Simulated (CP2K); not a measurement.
# C3H7BS (SMILES BC(S)C=C) at MNDO

What is the vertical ionisation energy of C3H7BS at MNDO? 

The results are computed with CP2K 2026.2.

2 further runs of the same task are left out: 2 set aside as unsound or not needed.

### 1 The system as given

C3H7BS: 12 atoms, total charge 0, spin state singlet. SMILES: `BC(S)C=C`. The shape comes from a force field and isn't a relaxed structure. This is one conformer, not always the lowest.

Bond lengths: B1–C2 1.533 Å, C2–S3 1.790 Å, C2–C4 1.530 Å, C4–C5 1.400 Å, B1–H6 1.213 Å, B1–H7 1.217 Å, C2–H8 1.070 Å, S3–H9 1.437 Å, C4–H10 1.010 Å, C5–H11 1.044 Å, C5–H12 1.076 Å. Some angles: B1–C2–S3 107.8°, B1–C2–C4 111.7°, S3–C2–C4 107.3°, C2–C4–C5 117.0°, B1–C2–H8 110.9°, S3–C2–H8 107.2°, C4–C2–H8 111.7°, C2–B1–H6 123.5°, C2–B1–H7 122.5°, C2–S3–H9 96.2°.

### 2 A single-point energy at MNDO

Input file calc.inp:

```
&GLOBAL
    PROJECT_NAME calc
    RUN_TYPE ENERGY
    PRINT_LEVEL MEDIUM
&END GLOBAL
&FORCE_EVAL
    METHOD QS
    &DFT
        &QS
            METHOD MNDO
            EPS_DEFAULT 1.0E-10
            &SE
                &COULOMB
                    CUTOFF [angstrom] 50
                    RC_RANGE [angstrom] 0
                &END COULOMB
                &EXCHANGE
                    CUTOFF [angstrom] 50
                    RC_RANGE [angstrom] 0
                &END EXCHANGE
            &END SE
        &END QS
        &POISSON
            PERIODIC NONE
            POISSON_SOLVER ANALYTIC
        &END POISSON
        &SCF
            SCF_GUESS ATOMIC
            EPS_SCF 1.0E-06
            MAX_SCF 150
            ADDED_MOS 4
            &DIAGONALIZATION
                ALGORITHM STANDARD
            &END DIAGONALIZATION
            &MIXING
                METHOD DIRECT_P_MIXING
                ALPHA 0.4
            &END MIXING
        &END SCF
        &PRINT
            &MOMENTS
                PERIODIC F
                REFERENCE COM
                MAX_MOMENT 1
            &END MOMENTS
            &MO ON
                ENERGIES T
                OCCUPATION_NUMBERS T
                NDIGITS 6
                &EACH
                    QS_SCF 0
                &END EACH
                ADD_LAST NUMERIC
            &END MO
            &HIRSHFELD OFF
            &END HIRSHFELD
        &END PRINT
    &END DFT
    &SUBSYS
        &CELL
            ABC 12.9 13.1 15.6
            PERIODIC NONE
        &END CELL
        &COORD
            B     -0.638700     1.240100     0.570300
            C      0.112700    -0.096000     0.573300
            S      1.530300     0.076900     1.652800
            C      0.642100    -0.451100    -0.817500
            C     -0.270300    -1.009100    -1.720400
            H     -1.137500     1.730200     1.561500
            H     -0.825100     1.883600    -0.445100
            H     -0.498700    -0.877200     0.975000
            H      0.783500     0.172500     2.876800
            H      1.601000    -0.285600    -1.086700
            H      0.069000    -1.256900    -2.676100
            H     -1.291300    -1.182600    -1.429800
        &END COORD
        &TOPOLOGY
            &CENTER_COORDINATES
            &END CENTER_COORDINATES
        &END TOPOLOGY
    &END SUBSYS
&END FORCE_EVAL
```

Run with:

```bash
$ OMP_NUM_THREADS=1 cp2k.psmp -i calc.inp > calc.out 2>&1
```

Output:

```text
CP2K| version string:                                       CP2K version 2026.2
[...]
 GLOBAL| Method name                                                        CP2K
[...]
 GLOBAL| Run type                                                         ENERGY
[...]
                             - Atoms:                                         12
[...]
                             - Spherical basis functions:                     27
[...]
 Number of electrons:                                                         28
[...]
     1 P_Mix/Diag. 0.40E+00    0.0     0.75956413       -20.8254832417 -2.08E+01
[...]
    18 DIIS/Diag.  0.15E-06    0.0     0.00000034       -28.6732160283 -2.72E-12
  *** SCF run converged in    18 steps ***
  Core-core repulsion energy [eV]:                           1907.10653718248977
  Core Hamiltonian energy [eV]:                             -1192.10334038210544
  Two-electron integral energy [eV]:                        -2990.48216909505209
  Electronic energy [eV]:                                   -2687.34442492963171
  Total energy [eV]:                                         -780.23788774714171
  Atomic reference energy [eV]:                               781.98494299194249
  Heat of formation [kcal/mol]:                                40.28805422971525
[...]
 SE_DIPOLE| Moment [Debye]          0.97491790       0.64047282      -0.08676636
 SE_DIPOLE| Derivative [a.u.]       0.00000000       0.00000000       0.00000000
 ENERGY| Total FORCE_EVAL ( QS ) energy [hartree]            -28.673216028267213
[...]
```

Wall time 0.49 s (1 thread of Arm Neoverse N1, shared host); peak memory 0.14 GiB.

### 3 The doublet cation

Input file job.inp:

```
&GLOBAL
  PROJECT_NAME job
  RUN_TYPE ENERGY
  PRINT_LEVEL MEDIUM
&END

&FORCE_EVAL
  METHOD Quickstep
  &DFT
    CHARGE 1
    MULTIPLICITY 2
    SPIN_POLARIZED T
    ! Quickstep
    &QS
      METHOD MNDO
      EPS_DEFAULT 1.0E-10
      &SE
        &COULOMB
          CUTOFF [angstrom] 50
          RC_RANGE [angstrom] 0
        &END
        &EXCHANGE
          CUTOFF [angstrom] 50
          RC_RANGE [angstrom] 0
        &END
      &END
    &END
    &POISSON
      PERIODIC NONE
      POISSON_SOLVER ANALYTIC
    &END
    &SCF
      SCF_GUESS ATOMIC
      EPS_SCF 1.0E-06
      MAX_SCF 80
      &DIAGONALIZATION
        ALGORITHM STANDARD
      &END
      &MIXING
        METHOD DIRECT_P_MIXING
        ALPHA 0.4
      &END
    &END
    ! extra output
    &PRINT
      &MOMENTS
        PERIODIC F
        REFERENCE COM
        MAX_MOMENT 1
      &END
      &MO ON
        ENERGIES T
        OCCUPATION_NUMBERS T
        NDIGITS 6
        &EACH
          QS_SCF 0
        &END
        ADD_LAST NUMERIC
      &END
      &HIRSHFELD OFF
      &END
    &END
  &END
  &SUBSYS
    ! box in angstrom
    &CELL
      ABC 12.9 13.1 15.6
      PERIODIC NONE
    &END
    &COORD
      B     -0.638700     1.240100     0.570300
      C      0.112700    -0.096000     0.573300
      S      1.530300     0.076900     1.652800
      C      0.642100    -0.451100    -0.817500
      C     -0.270300    -1.009100    -1.720400
      H     -1.137500     1.730200     1.561500
      H     -0.825100     1.883600    -0.445100
      H     -0.498700    -0.877200     0.975000
      H      0.783500     0.172500     2.876800
      H      1.601000    -0.285600    -1.086700
      H      0.069000    -1.256900    -2.676100
      H     -1.291300    -1.182600    -1.429800
    &END
    &TOPOLOGY
      &CENTER_COORDINATES
      &END
    &END
  &END
&END
```

Run with:

```bash
$ OMP_NUM_THREADS=1 cp2k.psmp -i job.inp > job.out 2>&1
```

Output:

```text
CP2K| version string:                                       CP2K version 2026.2
[...]
 GLOBAL| Method name                                                        CP2K
[...]
 GLOBAL| Run type                                                         ENERGY
[...]
                             - Atoms:                                         12
[...]
                             - Spherical basis functions:                     27
[...]
 Number of electrons:                                                         14
[...]
     1 P_Mix/Diag. 0.40E+00    0.0     0.37855294       -20.4449548058 -2.04E+01
[...]
    22 DIIS/Diag.  0.25E-06    0.0     0.00000067       -28.3309256780 -1.13E-11
  *** SCF run converged in    22 steps ***
  Core-core repulsion energy [eV]:                           1907.10653718248977
  Core Hamiltonian energy [eV]:                             -1162.05616021292531
  Two-electron integral energy [eV]:                        -3031.94814121083300
  Electronic energy [eV]:                                   -2678.03023081834181
  Total energy [eV]:                                         -770.92369363585203
  Atomic reference energy [eV]:                               781.98494299194249
  Heat of formation [kcal/mol]:                               255.07849006650795
[...]
 SE_DIPOLE| Moment [Debye]          2.59113440       2.70787419       4.96699496
 SE_DIPOLE| Derivative [a.u.]       0.00000000       0.00000000       0.00000000
 ENERGY| Total FORCE_EVAL ( QS ) energy [hartree]            -28.330925678008327
[...]
```

Run time: 0.53 s. Hardware: 1 thread of Arm Neoverse N1, shared host; peak memory 0.14 GiB.

### 4 Results

At MNDO:

```
                                          quantity           value
                      singlet C3H7BS: total energy    -28.67322 Eh
                     singlet C3H7BS: dipole moment          1.17 D
                       singlet C3H7BS: HOMO energy        -9.67 eV
                       singlet C3H7BS: LUMO energy         0.49 eV
                     singlet C3H7BS: HOMO–LUMO gap        10.16 eV
                 singlet C3H7BS: heat of formation   40.3 kcal/mol
                      doublet cation: total energy    -28.33093 Eh
doublet cation: HOMO energy (highest over α and β)       -14.20 eV
                 doublet cation: heat of formation  255.1 kcal/mol
vertical ionisation energy (to the doublet cation)        9.314 eV
```

**Reading.** The vertical ionisation energy comes to 9.31 eV (215 kcal/mol).
